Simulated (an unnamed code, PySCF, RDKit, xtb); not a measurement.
# Which structure has the formula GeSiOF2?, part 2 of 2

Only the formula GeSiOF2 is given. Aim: find the structure of lowest free energy at 298.15 K, then its properties.

xtb, the unnamed code and PySCF; isolated molecules. Earlier steps stand in the parts before.

## (12) Density, orbitals and dipole (PBE0/def2-TZVPD)

File input.yaml:

```yaml
crystal:
  periodic: [false, false, false]
  atoms:
    - {symbol: F, position_ang: [-2.100925, -0.250373, -0.472282]}
    - {symbol: F, position_ang: [-0.711760, 3.032140, -0.707032]}
    - {symbol: Ge, position_ang: [-0.525539, 2.359139, -2.327681]}
    - {symbol: O, position_ang: [-0.145180, 0.671033, -1.815795]}
    - {symbol: Si, position_ang: [-0.501282, -0.542032, -0.729469]}
basis:
  gaussian:
    orbitals: def2-TZVPD
hamiltonian:
  xc: {name: PBE0}
output: {forces: true, orbitals: {seedname: orbitals}}
```

Started as:

```sh
$ dft run input.yaml --threads 1 --pin off --max-ram 2610MiB --events-out events.jsonl --progress --plain --runs-dir runs
```

The program printed (excerpt; [...] marks lines left out):

```text
Warning: RAYON_NUM_THREADS=1 ignored (pool sized by the plan → 1); use --threads N
Functional definition: PBE0
  name "PBE0"
[...]
1300 factors; their error is unknown
[...]
mean field -71866.35617921 eV, -2641.0398768201 hartree, gradient 4.8e-5 eV, S^2 0.000000; 0 other end points of the search recorded, 0 dependent functions left out
[...]
reference -71866.35621928 eV, -2641.0398782925 hartree; 36, 36 occupied and 181, 181 virtual orbitals, 1300 factors
Total energy: -71866.35621928 eV, -2641.0398782925 hartree
Atom 0 at    -2.100925    -0.250373    -0.472282 Å, force     0.725491    -0.192068    -0.084944 eV/Å
Atom 1 at    -0.711760     3.032140    -0.707032 Å, force     0.028694    -0.044454    -0.201090 eV/Å
Atom 2 at    -0.525539     2.359139    -2.327681 Å, force     0.046564    -0.285350     0.331256 eV/Å
Atom 3 at    -0.145180     0.671033    -1.815795 Å, force    -0.194694    -0.310175     0.432855 eV/Å
Atom 4 at    -0.501282    -0.542032    -0.729469 Å, force    -0.606054     0.832048    -0.478077 eV/Å
Dipole moment:     0.190245     0.061747    -0.459125 e Å
```

Wall time 13 s (1 thread of Arm Neoverse V2, shared host); peak memory 0.59 GiB.

## (13) Frequencies after a tight-binding relaxation (GFN2-xTB)

File start.xyz:

```xyz
5
c149a
F     -2.100925    -0.250373    -0.472282
F     -0.711760     3.032140    -0.707032
Ge    -0.525539     2.359139    -2.327681
O     -0.145180     0.671033    -1.815795
Si    -0.501282    -0.542032    -0.729469
```

Started as:

```sh
$ xtb start.xyz --gfn 2 --ohess tight
```

The program printed (excerpt; [...] marks lines left out):

```text
* xtb version 6.7.1
[...]
          :  # basis functions                  32          :
[...]
          :  # electrons                        28          :
[...]
          :  Hamiltonian                  GFN2-xTB          :
[...]
          :  net charge                          0          :
          :  unpaired electrons                  0          :
[...]
   *** convergence criteria satisfied after 13 iterations ***
[...]
   *** GEOMETRY OPTIMIZATION CONVERGED AFTER 17 ITERATIONS ***
[...]
   *** convergence criteria satisfied after 3 iterations ***
[...]
         ::                     SUMMARY                     ::
         :::::::::::::::::::::::::::::::::::::::::::::::::::::
         :: total energy             -17.401927762438 Eh    ::
         :: gradient norm              0.000085291825 Eh/a0 ::
         :: HOMO-LUMO gap              3.550863474638 eV    ::
         ::.................................................::
         :: SCC energy               -17.431626772567 Eh    ::
         :: -> isotropic ES            0.030817547498 Eh    ::
         :: -> anisotropic ES         -0.002868446416 Eh    ::
         :: -> anisotropic XC         -0.006603244651 Eh    ::
         :: -> dispersion             -0.003564742573 Eh    ::
         :: repulsion energy           0.029699010129 Eh    ::
         :: add. restraining           0.000000000000 Eh    ::
         :: total charge              -0.000000000000 e     ::
         :::::::::::::::::::::::::::::::::::::::::::::::::::::
[...]
        14        2.0000           -0.3881152             -10.5612 (HOMO)
        15                         -0.2576234              -7.0103 (LUMO)
[...]
     #   Z          covCN         q      C6AA      α(0)
     1   9          0.704    -0.280    12.108     4.109
     2   9          0.707    -0.328    12.653     4.200
     3  32          1.543     0.499   246.165    32.892
     4   8          1.551    -0.431    21.528     6.260
     5  14          1.529     0.540   182.188    28.769
[...]
          | TOTAL ENERGY              -17.401927762438 Eh   |
          | TOTAL ENTHALPY            -17.386715075585 Eh   |
          | TOTAL FREE ENERGY         -17.428036160628 Eh   |
          | GRADIENT NORM               0.000085267701 Eh/α |
[...]
```

## (14) Electronic excitations (TD-CAM-B3LYP/def2-SVPD)

An in-house driver calls PySCF's response routines at TD-CAM-B3LYP/def2-SVPD; it has no typed input.

The program printed:

```text
coarse grid: 29608 points
cycle   1  E = -2640.8472865725  dE = -3.960e-01  |g| = 1.111e+00  |ddm| = 2.761e+00
cycle   2  E = -2640.4989666518  dE =  3.483e-01  |g| = 1.806e+00  |ddm| = 2.350e+00
cycle   3  E = -2641.0696792000  dE = -5.707e-01  |g| = 1.302e-01  |ddm| = 1.296e+00
cycle   4  E = -2641.0715875790  dE = -1.908e-03  |g| = 8.360e-02  |ddm| = 1.762e-01
cycle   5  E = -2641.0727603298  dE = -1.173e-03  |g| = 1.767e-02  |ddm| = 6.149e-02
cycle   6  E = -2641.0728038212  dE = -4.349e-05  |g| = 4.797e-03  |ddm| = 1.850e-02
cycle   7  E = -2641.0728083986  dE = -4.577e-06  |g| = 1.834e-03  |ddm| = 6.769e-03
final grid: 59384 points
cycle   8  E = -2641.0727710169  dE =  1.717e-07  |g| = 2.477e-03  |ddm| = 3.947e-03
cycle   9  E = -2641.0727699386  dE =  1.078e-06  |g| = 3.609e-03  |ddm| = 3.693e-03
cycle  10  E = -2641.0727720104  dE = -2.072e-06  |g| = 1.711e-04  |ddm| = 2.254e-03
cycle  11  E = -2641.0727720158  dE = -5.399e-09  |g| = 5.884e-05  |ddm| = 1.567e-04
cycle  12  E = -2641.0727720170  dE = -1.231e-09  |g| = 2.034e-05  |ddm| = 1.606e-04
cycle  13  E = -2641.0727720171  dE = -7.867e-11  |g| = 6.482e-06  |ddm| = 3.022e-05
converged SCF energy = -2641.0727720171

Static polarisability (au): isotropic 60.366, principal 51.622 55.104 74.373

Singlet excitations
state   eV       nm        f      main configurations
  1   4.5420    273.0   0.05359   H->L 0.94
  2   5.2218    237.4   0.10097   H->L+1 0.97
  3   6.1403    201.9   0.05812   H-1->L 0.91
  4   6.3385    195.6   0.00121   H-2->L 0.67, H-3->L 0.29
  5   6.7527    183.6   0.00878   H-3->L 0.54, H-2->L 0.23, H->L+2 0.09
  6   7.0347    176.2   0.19050   H->L+2 0.61, H-2->L+1 0.23
  7   7.1727    172.9   0.20587   H-2->L+1 0.50, H->L+2 0.15, H-3->L 0.10
  8   7.3514    168.7   0.07075   H-1->L+1 0.46, H->L+3 0.32, H-2->L+1 0.08

Triplet excitations (Tamm-Dancoff, eV): 3.0439 3.4651 5.3312
```

The roots found:

```csv
excited state,energy (eV),strength
1,4.542,0.0536
2,5.222,0.1010
3,6.140,0.0581
4,6.338,0.0012
5,6.753,0.0088
6,7.035,0.1905
7,7.173,0.2059
8,7.351,0.0707
```

## (15) NMR shieldings (GIAO PBE0/pcSseg-1)

An in-house driver calls PySCF's response routines at GIAO PBE0/pcSseg-1; it has no typed input.

The program printed:

```text
coarse grid: 29608 points
cycle   1  E = -2640.3844306168  dE = -3.316e-01  |g| = 1.388e+00  |ddm| = 2.238e+00
cycle   2  E = -2639.5650036639  dE =  8.194e-01  |g| = 2.482e+00  |ddm| = 2.000e+00
cycle   3  E = -2640.6172823113  dE = -1.052e+00  |g| = 3.782e-01  |ddm| = 1.449e+00
cycle   4  E = -2640.6389921157  dE = -2.171e-02  |g| = 1.709e-01  |ddm| = 2.948e-01
cycle   5  E = -2640.6430841988  dE = -4.092e-03  |g| = 6.086e-02  |ddm| = 1.056e-01
cycle   6  E = -2640.6435818943  dE = -4.977e-04  |g| = 1.195e-02  |ddm| = 3.249e-02
cycle   7  E = -2640.6436024343  dE = -2.054e-05  |g| = 4.769e-03  |ddm| = 8.498e-03
cycle   8  E = -2640.6436054941  dE = -3.060e-06  |g| = 9.197e-04  |ddm| = 2.757e-03
final grid: 59384 points
cycle   9  E = -2640.6435962309  dE =  3.879e-08  |g| = 1.278e-03  |ddm| = 1.719e-03
cycle  10  E = -2640.6435959382  dE =  2.927e-07  |g| = 1.938e-03  |ddm| = 1.787e-03
cycle  11  E = -2640.6435964622  dE = -5.240e-07  |g| = 1.558e-04  |ddm| = 9.713e-04
cycle  12  E = -2640.6435964655  dE = -3.288e-09  |g| = 2.638e-05  |ddm| = 1.150e-04
cycle  13  E = -2640.6435964656  dE = -9.732e-11  |g| = 8.674e-06  |ddm| = 2.158e-05
converged SCF energy = -2640.6435964656

GIAO shielding tensors (ppm)
atom      isotropic    diamagn.    paramagn.     s11        s22        s33       span
  0 F      115.370     474.620    -359.250   -148.435    163.409    331.137    479.571
  1 F       84.286     480.036    -395.750   -231.819    181.517    303.159    534.978
  2 Ge    1297.191    2752.054   -1454.863    849.465   1321.198   1720.911    871.446
  3 O      -55.842     405.069    -460.911   -280.503   -119.239    232.217    512.720
  4 Si     309.137     876.159    -567.022     93.944    323.237    510.229    416.285
```

Isotropic shieldings (absolute, not shifts):

```
atoms  shielding (ppm)
   F1            115.4
   F2             84.3
  Ge3           1297.2
   O4            -55.8
  Si5            309.1
```

## (16) The cation at the same geometry (PBE0/def2-TZVPD)

File input.yaml:

```yaml
crystal:
  periodic: [false, false, false]
  atoms:
    - symbol: F
      position_ang: [-2.100925, -0.250373, -0.472282]
    - symbol: F
      position_ang: [-0.711760, 3.032140, -0.707032]
    - symbol: Ge
      position_ang: [-0.525539, 2.359139, -2.327681]
    - symbol: O
      position_ang: [-0.145180, 0.671033, -1.815795]
    - symbol: Si
      position_ang: [-0.501282, -0.542032, -0.729469]
basis:
  gaussian: {orbitals: def2-TZVPD}
total_charge: 1
magnetization: {spin_polarized: true, initial_magnetization: 1}
hamiltonian: {xc: pbe0}
```

Started as:

```sh
$ dft run input.yaml --threads 1 --pin off --max-ram 2610MiB --events-out events.jsonl --progress --plain --runs-dir runs
```

The program printed:

```text
Warning: RAYON_NUM_THREADS=1 ignored (pool sized by the plan → 1); use --threads N
[... 2 set-up lines as earlier in the session ...]
  parameter a = 0.25
  parameter kappa = 0.804
  parameter beta = 0.06672455060314922
  exchange = (1 - a)*pbe_x(kappa = kappa, mu = beta*pi^2/3) + a*exact_x
  correlation = pbe_c(beta = beta)
1300 factors; their error is unknown
mean field evaluation 1: about -71834.3307 eV, gradient 8.4e1 eV
mean field evaluation 2: about -71682.7714 eV, gradient 2.0e2 eV
mean field evaluation 4: about -71854.3714 eV, gradient 2.6e1 eV
mean field evaluation 8: about -71856.4661 eV, gradient 2.6e-1 eV
mean field evaluation 16: about -71856.7260 eV, gradient 2.2e-3 eV
mean field -71856.72599266 eV, -2640.6859739920 hartree, gradient 1.4e-5 eV, S^2 0.758053; 0 other end points of the search recorded, 0 dependent functions left out
reference -71856.72603260 eV, -2640.6859754598 hartree; 36, 35 occupied and 181, 182 virtual orbitals, 1300 factors
Total energy: -71856.72603260 eV, -2640.6859754598 hartree
```

Run time: 22 s. Hardware: 1 thread of Arm Neoverse V2, shared host; peak memory 0.72 GiB.

Difference from the parent: 9.63 eV.

## (17) The anion at the same geometry (PBE0/def2-TZVPD)

File input.yaml:

```yaml
crystal:
  periodic: [false, false, false]
  atoms:
    - {symbol: F, position_ang: [-2.100925, -0.250373, -0.472282]}
    - {symbol: F, position_ang: [-0.711760, 3.032140, -0.707032]}
    - {symbol: Ge, position_ang: [-0.525539, 2.359139, -2.327681]}
    - {symbol: O, position_ang: [-0.145180, 0.671033, -1.815795]}
    - {symbol: Si, position_ang: [-0.501282, -0.542032, -0.729469]}
basis:
  gaussian: {orbitals: def2-TZVPD}
total_charge: -1
magnetization: {spin_polarized: true, initial_magnetization: 1}
hamiltonian: {xc: {name: PBE0}}
scf: {lower_state_search: off}
```

Started as:

```sh
$ dft run input.yaml --threads 1 --pin off --max-ram 2610MiB --events-out events.jsonl --progress --plain --runs-dir runs
```

The program printed (excerpt; [...] marks lines left out):

```text
Warning: RAYON_NUM_THREADS=1 ignored (pool sized by the plan → 1); use --threads N
[... 2 set-up lines as earlier in the session ...]
[...]
1300 factors; their error is unknown
[...]
mean field -71867.14230255 eV, -2641.0687663199 hartree, gradient 9.6e-6 eV, S^2 0.757497; 0 other end points of the search recorded, 0 dependent functions left out
reference -71867.14233775 eV, -2641.0687676136 hartree; 37, 36 occupied and 180, 181 virtual orbitals, 1300 factors
Total energy: -71867.14233775 eV, -2641.0687676136 hartree
Checks for a lower state left out: stability, starts, cluster_reference, orbital_swaps, neighbouring_geometries, increment
```

Wall time 14 s (1 thread of Arm Neoverse V2, shared host); peak memory 0.65 GiB.

Parent less the species with the added electron: 0.79 eV.

## (18) The triplet at the same geometry (PBE0/def2-TZVPD)

input.yaml: that of step 17 with these lines changed.

```diff
@@ -9,6 +9,8 @@
 basis:
-  gaussian: {orbitals: def2-TZVPD}
-total_charge: -1
-magnetization: {spin_polarized: true, initial_magnetization: 1}
-hamiltonian: {xc: {name: PBE0}}
-scf: {lower_state_search: off}
+  gaussian:
+    orbitals: def2-TZVPD
+magnetization:
+  spin_polarized: true
+  initial_magnetization: 2
+hamiltonian:
+  xc: pbe0
```

Started as:

```sh
$ dft run input.yaml --threads 1 --pin off --max-ram 2610MiB --events-out events.jsonl --progress --plain --runs-dir runs
```

The program printed (excerpt; [...] marks lines left out):

```text
Warning: RAYON_NUM_THREADS=1 ignored (pool sized by the plan → 1); use --threads N
[... 7 set-up lines as earlier in the session ...]
1300 factors; their error is unknown
mean field evaluation 1: about -71854.0167 eV, gradient 5.2e1 eV
mean field evaluation 2: about -71796.6104 eV, gradient 1.2e2 eV
mean field evaluation 4: about -71862.6585 eV, gradient 1.2e1 eV
mean field evaluation 8: about -71863.1672 eV, gradient 3.0e-1 eV
mean field evaluation 16: about -71863.4293 eV, gradient 1.9e-3 eV
mean field -71863.42932803 eV, -2640.9323170232 hartree, gradient 2.9e-5 eV, S^2 2.002313; 2 other end points of the search recorded, 0 dependent functions left out
reference -71863.42936766 eV, -2640.9323184795 hartree; 37, 35 occupied and 180, 182 virtual orbitals, 1300 factors
Total energy: -71863.42936766 eV, -2640.9323184795 hartree
```

It took 25 s on 1 thread of Arm Neoverse V2, shared host; peak memory 0.76 GiB.

It lies 2.93 eV above the singlet.

## (19) Results

This closing draws on all 2 parts.

| quantity | value |
| --- | --- |
| lowest structure found | [F][Si][O][Ge][F] ‡, singlet, C1 |
| funnel | 39 starts, 15 minima at GFN2-xTB, 7 screening runs, 3 relaxed, 1 ranked |
| harmonic wavenumbers, lowest and highest (B3LYP-D3(BJ)/def2-SVP) | 38 and 932 cm⁻¹ |
| rotational constants, same geometry | 0.1872, 0.04625, 0.04187 cm⁻¹ |
| dipole moment (PBE0/def2-TZVPD) | 2.41 D |
| HOMO energy (PBE0/def2-TZVPD) | -7.59 eV |
| LUMO energy (PBE0/def2-TZVPD) | -2.58 eV |
| HOMO–LUMO gap (PBE0/def2-TZVPD) | 5.00 eV |
| lowest excitation (TD-CAM-B3LYP/def2-SVPD) | 4.54 eV (f = 0.054) |
| strongest of the states computed, same level | 7.17 eV (f = 0.206) |
| lowest triplet excitation, same level, Tamm-Dancoff | 3.04 eV |
| vertical ionisation energy | 9.63 eV |
| vertical electron affinity | 0.79 eV |
| vertical triplet less singlet | +2.93 eV |

What this shows: The search ends on `[F][Si][O][Ge][F]` ‡. Only this structure reached the final ranking, so no rival was compared at the last level. One minimum inside the window was never screened. Lowest found is not proven lowest: the search is finite, and each finalist counts with one conformer.

‡ marks the bonded skeleton alone, with all bonds drawn single: no Lewis structure was assigned that passes a check against the bond lengths.
